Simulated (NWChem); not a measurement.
Species: C$_{3}$H$_{9}$N; SMILES CCCN

```xyz
13

C     -0.1250    -1.9173    -0.0037
C      0.5164    -0.5401    -0.0372
C     -0.4906     0.5987     0.0176
N      0.1715     1.8857    -0.0707
H      0.6311    -2.7161    -0.0364
H     -0.7214    -2.0644     0.9114
H     -0.7998    -2.0664    -0.8623
H      1.1253    -0.4154    -0.9480
H      1.2179    -0.4370     0.8111
H     -1.1238     0.4684     0.9241
H     -1.1771     0.5055    -0.8426
H      0.7531     2.0369     0.7524
H     -0.5109     2.6405    -0.0748
```
Atoms are numbered in this order, from 1.

Results from NWChem. Medium grid unless said otherwise, to which SCAN and Minnesota functionals are sensitive. Coordinates come from a PBE0/def2-SVP optimisation.

Q: Order these by “orbital gap (eV)”, lowest first: PBE/def2-TZVP; r2SCAN/def2-TZVP; Hartree-Fock/def2-TZVP.

A: PBE/def2-TZVP (5.66), r2SCAN/def2-TZVP (6.75), Hartree-Fock/def2-TZVP (14.23)
